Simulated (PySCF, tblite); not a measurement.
# C₃H₁₁BrGeSi₂: geometry, infrared bands and NMR shifts

Aim: predict the infrared bands and NMR shifts of C₃H₁₁BrGeSi₂ (`[SiH3]C/C(Br)=[C](/[SiH3])[GeH3]`).

Programs: tblite 0.8.0 and PySCF 2.14.0, with density-fitted response routines of our own. Each step states its level of theory. These are calculated values for one molecule in the gas phase, unless marked as measured. Atoms count from 0, in the outputs and in this text.

**1. Starting geometry**

18 atoms, charge 0, multiplicity 1; geometry from: force field or distance geometry start.

Bonds of the start (Å): Si0–C1 1.87, C1–C2 1.49, C2–Br3 1.93, C2–C4 1.33, C4–Si5 1.84, C4–Ge6 1.92, Si0–H7 1.45, Si0–H8 1.47, Si0–H9 1.46, C1–H10 1.12, C1–H11 1.09, Si5–H12 1.45, Si5–H13 1.48, Si5–H14 1.48, Ge6–H15 1.56, Ge6–H16 1.54, Ge6–H17 1.56.

**2. Relaxing the molecule with GFN2-xTB**

What the job is given:

```
{"job": {"kind": "relax", "xc": "GFN2-xTB", "basis": "xTB"}, "charge": 0, "multiplicity": 1}
Si    -2.690800    -0.082600     0.283200
C     -1.261800     0.530600    -0.753400
C     -0.180200    -0.483100    -0.569600
Br    -0.555600    -2.287400    -1.125900
C      0.995300    -0.147500    -0.049400
Si     2.228800    -1.500400     0.096000
Ge     1.334400     1.664100     0.471500
H     -2.413900    -1.423100     0.771100
H     -2.895700     0.875700     1.379000
H     -3.890600    -0.071500    -0.548800
H     -1.560600     0.464900    -1.831900
H     -0.979100     1.557500    -0.544800
H      2.271700    -2.238000    -1.151100
H      3.528400    -0.881700     0.451700
H      1.860800    -2.345900     1.248500
H      2.781400     1.785100     1.038000
H      1.118400     2.573400    -0.758500
H      0.300100     2.016400     1.582800
```

Launch:

```sh
> OMP_NUM_THREADS=1 python probes_run.py task.json out
```

One launch serves the whole session: the jobs run in the order shown.

The log of the run:

```text
step      E/eV     max force
  0    -583.58760    2.053
  1    -583.73038    0.818
  2    -583.80787    0.772
  3    -583.85876    0.558
  4    -583.89915    0.485
  5    -583.92152    0.310
  6    -583.94058    0.350
  7    -583.95775    0.386
  8    -583.97466    0.358
  9    -583.98939    0.361
 10    -584.00070    0.314
 11    -584.00761    0.207
 12    -584.01174    0.155
 13    -584.01511    0.141
 14    -584.01878    0.203
 15    -584.02263    0.225
 16    -584.02619    0.183
 17    -584.02899    0.129
 18    -584.03089    0.111
 19    -584.03232    0.091
 20    -584.03372    0.118
 21    -584.03521    0.115
 22    -584.03682    0.133
 23    -584.03831    0.108
 24    -584.03941    0.082
 25    -584.04015    0.074
 26    -584.04081    0.078
 27    -584.04168    0.080
 28    -584.04285    0.120
 29    -584.04413    0.119
 30    -584.04515    0.076
 31    -584.04580    0.068
 32    -584.04633    0.061
 33    -584.04693    0.078
 34    -584.04759    0.074
 35    -584.04822    0.073
 36    -584.04881    0.067
 37    -584.04949    0.071
 38    -584.05029    0.077
 39    -584.05107    0.065
 40    -584.05170    0.063
 41    -584.05230    0.068
 42    -584.05309    0.093
 43    -584.05418    0.096
 44    -584.05542    0.096
 45    -584.05644    0.068
 46    -584.05717    0.063
 47    -584.05779    0.069
 48    -584.05844    0.073
 49    -584.05915    0.084
 50    -584.05988    0.069
 51    -584.06063    0.076
 52    -584.06140    0.080
 53    -584.06212    0.063
 54    -584.06278    0.070
 55    -584.06345    0.061
 56    -584.06415    0.074
 57    -584.06471    0.059
 58    -584.06505    0.041
 59    -584.06528    0.042
 60    -584.06553    0.050
 61    -584.06585    0.056
 62    -584.06628    0.050
 63    -584.06663    0.045
 64    -584.06685    0.043
 65    -584.06703    0.040
 66    -584.06730    0.044
 67    -584.06770    0.052
 68    -584.06811    0.049
 69    -584.06842    0.044
 70    -584.06864    0.037
 71    -584.06889    0.040
 72    -584.06922    0.047
 73    -584.06959    0.043
 74    -584.06991    0.040
 75    -584.07016    0.043
 76    -584.07042    0.044
 77    -584.07074    0.039
 78    -584.07107    0.042
 79    -584.07134    0.034
 80    -584.07154    0.031
 81    -584.07172    0.032
 82    -584.07192    0.037
 83    -584.07219    0.050
 84    -584.07254    0.071
 85    -584.07293    0.054
 86    -584.07327    0.032
 87    -584.07347    0.027
 88    -584.07364    0.031
 89    -584.07395    0.049
 90    -584.07445    0.066
 91    -584.07513    0.068
 92    -584.07587    0.061
 93    -584.07663    0.058
 94    -584.07760    0.085
 95    -584.07911    0.119
 96    -584.08078    0.137
 97    -584.07648    0.252
 98    -584.08253    0.078
 99    -584.08306    0.052
100    -584.08367    0.053
101    -584.08399    0.050
102    -584.08495    0.090
103    -584.08569    0.086
104    -584.08620    0.051
105    -584.08643    0.034
106    -584.08667    0.036
107    -584.08700    0.062
108    -584.08763    0.090
109    -584.08856    0.095
110    -584.08970    0.074
111    -584.09045    0.091
112    -584.09059    0.131
113    -584.09172    0.076
114    -584.09218    0.067
115    -584.09379    0.069
116    -584.09542    0.082
117    -584.09715    0.080
118    -584.09858    0.096
119    -584.09935    0.124
120    -584.10055    0.064
121    -584.10113    0.055
122    -584.10212    0.049
123    -584.10288    0.064
124    -584.10433    0.085
125    -584.10581    0.087
126    -584.10699    0.066
127    -584.10769    0.052
128    -584.10810    0.080
129    -584.10852    0.051
130    -584.10897    0.039
131    -584.10955    0.035
132    -584.10977    0.041
133    -584.11013    0.033
134    -584.11036    0.028
135    -584.11057    0.024
136    -584.11070    0.022
137    -584.11079    0.022
138    -584.11087    0.018
139    -584.11095    0.020
140    -584.11102    0.016
141    -584.11105    0.009
```

Along the way: (not every step is listed)

| step | energy from step 0 (eV) | largest force (eV/Å) |
| --- | --- | --- |
| 0 | 0.0000 | 2.0526 |
| 1 | -0.1428 | 0.8177 |
| 2 | -0.2203 | 0.7718 |
| 3 | -0.2712 | 0.5577 |
| 4 | -0.3116 | 0.4846 |
| 5 | -0.3339 | 0.3098 |
| 6 | -0.3530 | 0.3501 |
| 7 | -0.3702 | 0.3864 |
| 8 | -0.3871 | 0.3575 |
| 20 | -0.4461 | 0.1179 |
| 32 | -0.4587 | 0.0610 |
| 44 | -0.4678 | 0.0964 |
| 56 | -0.4766 | 0.0743 |
| 68 | -0.4805 | 0.0489 |
| 80 | -0.4839 | 0.0314 |
| 92 | -0.4883 | 0.0612 |
| 104 | -0.4986 | 0.0513 |
| 116 | -0.5078 | 0.0823 |
| 128 | -0.5205 | 0.0805 |
| 136 | -0.5231 | 0.0220 |
| 137 | -0.5232 | 0.0219 |
| 138 | -0.5233 | 0.0185 |
| 139 | -0.5234 | 0.0197 |
| 140 | -0.5234 | 0.0155 |
| 141 | -0.5235 | 0.0090 |

Close pairs (by a distance rule), those that changed most:

| bond | before (Å) | after (Å) | change (Å) |
| --- | --- | --- | --- |
| Ge6–H15 | 1.559 | 1.494 | -0.065 |
| Ge6–H17 | 1.558 | 1.500 | -0.058 |
| C4–Si5 | 1.837 | 1.891 | +0.054 |
| Si0–C1 | 1.869 | 1.919 | +0.050 |
| Ge6–H16 | 1.545 | 1.502 | -0.043 |
| C4–Ge6 | 1.915 | 1.956 | +0.040 |
| C1–H10 | 1.121 | 1.091 | -0.030 |
| Si5–H13 | 1.483 | 1.465 | -0.018 |

The final coordinates are the input of the step that follows.

**3. Infrared spectrum with GFN2-xTB**

What the job is given:

```
{"job": {"kind": "ir", "xc": "GFN2-xTB", "basis": "xTB"}, "charge": 0, "multiplicity": 1}
Si    -2.708620    -0.005914     0.395790
C     -1.363625     0.291481    -0.939631
C     -0.168968    -0.535631    -0.679365
Br    -0.426268    -2.386873    -1.206947
C      0.973136    -0.183401    -0.103785
Si     2.349900    -1.441980     0.204316
Ge     1.237062     1.677514     0.436133
H     -3.184300    -1.383320     0.299747
H     -2.099665     0.240950     1.704502
H     -3.787170     0.944248     0.124131
H     -1.782651     0.058612    -1.919773
H     -1.079110     1.347335    -0.935740
H      2.776513    -2.001367    -1.078729
H      3.463382    -0.731603     0.838254
H      1.836848    -2.483225     1.096432
H      2.593309     1.847276     1.038195
H      1.135345     2.616836    -0.730948
H      0.226122     2.135380     1.445763
```

The log of the run:

```text
mode    cm-1     km/mol
  1      49.7      0.39
  2      58.9      0.76
  3      92.4      0.11
  4     105.8      0.00
  5     122.7      0.64
  6     136.1      1.15
  7     161.3      0.74
  8     165.7      0.76
  9     211.6      1.88
 10     236.3      0.05
 11     308.3      1.74
 12     418.1      0.91
 13     469.3     24.22
 14     495.8     51.52
 15     499.1      6.66
 16     521.0     19.24
 17     522.4      7.64
 18     569.6     68.58
 19     586.0    122.41
 20     607.0    127.83
 21     724.7     34.80
 22     755.1     18.50
 23     762.1    182.41
 24     770.5    427.40
 25     778.4    120.09
 26     782.7    506.44
 27     790.2    156.33
 28     800.8    169.39
 29     810.8    333.40
 30     859.5    171.23
 31     861.0    117.42
 32     913.3    171.55
 33    1062.1     82.02
 34    1135.3     41.34
 35    1187.6     60.08
 36    1440.3      8.26
 37    1629.2    301.48
 38    1944.9    167.29
 39    2022.4    404.81
 40    2068.1    358.48
 41    2246.7    382.10
 42    2257.6    157.16
 43    2262.8     92.64
 44    2266.6    394.50
 45    2279.4    348.41
 46    2304.6    239.10
 47    2941.8     21.11
 48    2973.1     21.56
```

The strongest bands and the atoms that carry them (share of the mass-weighted mode):

| cm⁻¹ | km/mol | atoms |
| --- | --- | --- |
| 770 | 427.4 | H15 18 %, H17 16 %, H7 16 %, H16 13 % |
| 783 | 506.4 | H7 37 %, H9 25 %, H8 21 % |
| 811 | 333.4 | H13 19 %, H12 17 %, H14 16 %, H17 12 % |
| 2022 | 404.8 | H17 53 %, H16 45 % |
| 2068 | 358.5 | H15 84 % |
| 2247 | 382.1 | H13 96 % |
| 2267 | 394.5 | H12 75 %, H8 14 % |
| 2279 | 348.4 | H9 94 % |

**4. Nuclear shieldings: PBE0/pcSseg-1**

Same as in step 3 but for these lines:

```diff
@@ -1,2 +1,2 @@
-{"job": {"kind": "ir", "xc": "GFN2-xTB", "basis": "xTB"}, "charge": 0, "multiplicity": 1}
+{"job": {"kind": "nmr", "xc": "PBE0", "basis": "pcSseg-1"}, "charge": 0, "multiplicity": 1}
 Si    -2.708620    -0.005914     0.395790
```

Method: GIAO PBE0/pcSseg-1 NMR shielding, non-relativistic, gas phase.

The log of the run:

```text
coarse grid: 70304 points
cycle   1  E = -5349.4764778139  dE = -1.433e+00  |g| = 1.131e+00  |ddm| = 4.150e+00
cycle   2  E = -5349.4391956462  dE =  3.728e-02  |g| = 1.006e+00  |ddm| = 1.016e+00
cycle   3  E = -5349.5396200199  dE = -1.004e-01  |g| = 2.601e-01  |ddm| = 7.957e-01
cycle   4  E = -5349.5520197569  dE = -1.240e-02  |g| = 1.172e-01  |ddm| = 3.285e-01
cycle   5  E = -5349.5551603874  dE = -3.141e-03  |g| = 1.635e-02  |ddm| = 1.174e-01
cycle   6  E = -5349.5551989567  dE = -3.857e-05  |g| = 6.203e-03  |ddm| = 2.018e-02
cycle   7  E = -5349.5552095704  dE = -1.061e-05  |g| = 1.626e-03  |ddm| = 9.500e-03
cycle   8  E = -5349.5552100490  dE = -4.785e-07  |g| = 2.305e-04  |ddm| = 1.738e-03
final grid: 142680 points
cycle   9  E = -5349.5551651301  dE = -7.521e-08  |g| = 2.995e-04  |ddm| = 2.793e-03
cycle  10  E = -5349.5551651005  dE =  2.960e-08  |g| = 4.693e-04  |ddm| = 6.852e-04
cycle  11  E = -5349.5551651456  dE = -4.513e-08  |g| = 7.861e-05  |ddm| = 4.376e-04
cycle  12  E = -5349.5551651469  dE = -1.290e-09  |g| = 9.064e-06  |ddm| = 7.794e-05
cycle  13  E = -5349.5551651469  dE = -2.547e-11  |g| = 3.669e-06  |ddm| = 1.493e-05
converged SCF energy = -5349.5551651469

GIAO shielding tensors (ppm)
atom      isotropic    diamagn.    paramagn.     s11        s22        s33       span
  0 Si     415.466     879.415    -463.949    386.062    403.301    457.034     70.972
  1 C      152.474     253.018    -100.544    128.112    140.486    188.826     60.714
  2 C       15.632     257.197    -241.565   -102.535     70.468     78.963    181.497
  3 Br    1794.788    3125.238   -1330.450   1207.460   1483.281   2693.624   1486.164
  4 C       62.086     264.192    -202.106    -21.290     55.284    152.265    173.554
  5 Si     422.157     880.934    -458.777    382.099    419.971    464.402     82.303
  6 Ge    1570.327    2756.073   -1185.746   1475.470   1540.008   1695.504    220.034
  7 H       27.297      28.982      -1.685     22.868     27.699     31.325      8.457
  8 H       27.742      29.345      -1.603     23.850     27.651     31.725      7.875
  9 H       27.716      28.408      -0.692     24.414     24.834     33.900      9.486
 10 H       29.177      30.421      -1.244     24.771     28.865     33.896      9.125
 11 H       29.279      32.901      -3.623     24.006     30.528     33.302      9.296
 12 H       27.221      29.219      -1.998     23.128     26.472     32.063      8.935
 13 H       27.589      29.412      -1.823     22.939     27.309     32.520      9.581
 14 H       27.272      29.359      -2.087     23.237     26.691     31.888      8.652
 15 H       27.802      29.813      -2.011     20.347     23.578     39.482     19.134
 16 H       27.569      29.582      -2.013     20.851     23.145     38.710     17.859
 17 H       27.670      29.960      -2.290     20.408     24.244     38.357     17.950
```

Wall time 57 s (1 thread of Arm Neoverse V2, shared host); peak memory 1.1 GiB.

Shifts follow as δ = σ(reference) − σ, with reference shieldings (ppm) from runs at the same level and on the same kind of geometry: ¹H TMS 31.72, ¹³C TMS 186.9, ²⁹Si TMS 349.2, ⁷³Ge GeMe4 1331, ⁷⁹Br HBr 2622. The references are single molecules in the gas phase. Atoms listed in one row are averaged.

| atoms | environment | σ (ppm) | δ (ppm) |
| --- | --- | --- | --- |
| C2 | fully substituted alkene carbon | 15.6 | 171.3 |
| C4 | fully substituted alkene carbon | 62.1 | 124.8 |
| C1 | allylic sp3 CH2 bonded to Si | 152.5 | 34.5 |
| H12, H13, H14 | hydrogen on a silicon bonded to C | 27.36 | 4.36 |
| H7, H8, H9 | hydrogen on a silicon bonded to C | 27.59 | 4.13 |
| H15, H16, H17 | hydrogen on a germanium bonded to C | 27.68 | 4.04 |
| H10, H11 | hydrogen on an allylic sp3 CH2 bonded to Si | 29.23 | 2.49 |
| Si0 | silicon bonded to C, 3 H | 415.5 | -66.3 |
| Si5 | silicon bonded to C, 3 H | 422.2 | -73.0 |
| Br3 | bromine bonded to C | 1795 | 827 |
| Ge6 | germanium bonded to C, 3 H | 1570 | -239 |

The run also stored atomic charges by several schemes (e):

| atoms | Mulliken | IAO | Hirshfeld | ESP fit |
| --- | --- | --- | --- | --- |
| Si0 | 0.52 | 0.62 | 0.32 | 0.37 |
| C1 | -0.40 | -0.53 | -0.16 | -0.36 |
| C2 | -0.15 | 0.01 | 0.02 | -0.19 |
| Br3 | -0.13 | -0.03 | 0.02 | -0.02 |
| C4 | -0.65 | -0.54 | -0.20 | -0.07 |
| Si5 | 0.59 | 0.60 | 0.27 | 0.41 |
| Ge6 | 0.29 | 0.47 | 0.30 | 0.21 |

Mayer bond orders: Si0–C1 0.86, C1–C2 1.04, C2–Br3 1.05, C2–C4 1.81, C4–Si5 0.85, C4–Ge6 0.83.

**5. What came out**

| quantity | value |
| --- | --- |
| strongest single infrared mode (GFN2-xTB) | 783 cm⁻¹, 506 km/mol |
| zero-point energy (GFN2-xTB) | 68.6 kcal/mol |
| ¹³C shifts against TMS (PBE0/pcSseg-1) | 171.3, 124.8, 34.5 ppm |
| ¹H shifts against TMS (PBE0/pcSseg-1, means over atoms taken as alike) | 4.36, 4.13, 4.04, 2.49 ppm |
| ²⁹Si shifts against TMS (PBE0/pcSseg-1) | -66.3, -73.0 ppm |
| ⁷⁹Br shifts against HBr (PBE0/pcSseg-1) | 827 ppm |
| ⁷³Ge shifts against GeMe4 (PBE0/pcSseg-1) | -239 ppm |

What this shows: The optimisation took 141 steps and gained 0.523 eV; among the close pairs (by a distance rule), Ge6–H15 changed most, from 1.559 to 1.494 Å. All 48 modes are real, so the xTB geometry is a minimum. The strongest single mode, at 783 cm⁻¹, is spread over several atoms, H7, H9, H8 among them. GFN2-xTB is a fitted tight-binding method: band positions and strengths are rough. Its intensities can rank the bands wrongly. C2 stands next to heavy halogen, whose spin-orbit shielding this run leaves out, so the computed shift lies too far downfield, most of all for carbon beside Br or I. At PBE0/pcSseg-1: The widest tensor belongs to Br3: span 1486 ppm, with a paramagnetic part of -1330 ppm. Spin-orbit coupling is left out, which matters for shieldings and couplings at and beside the heavy atoms.
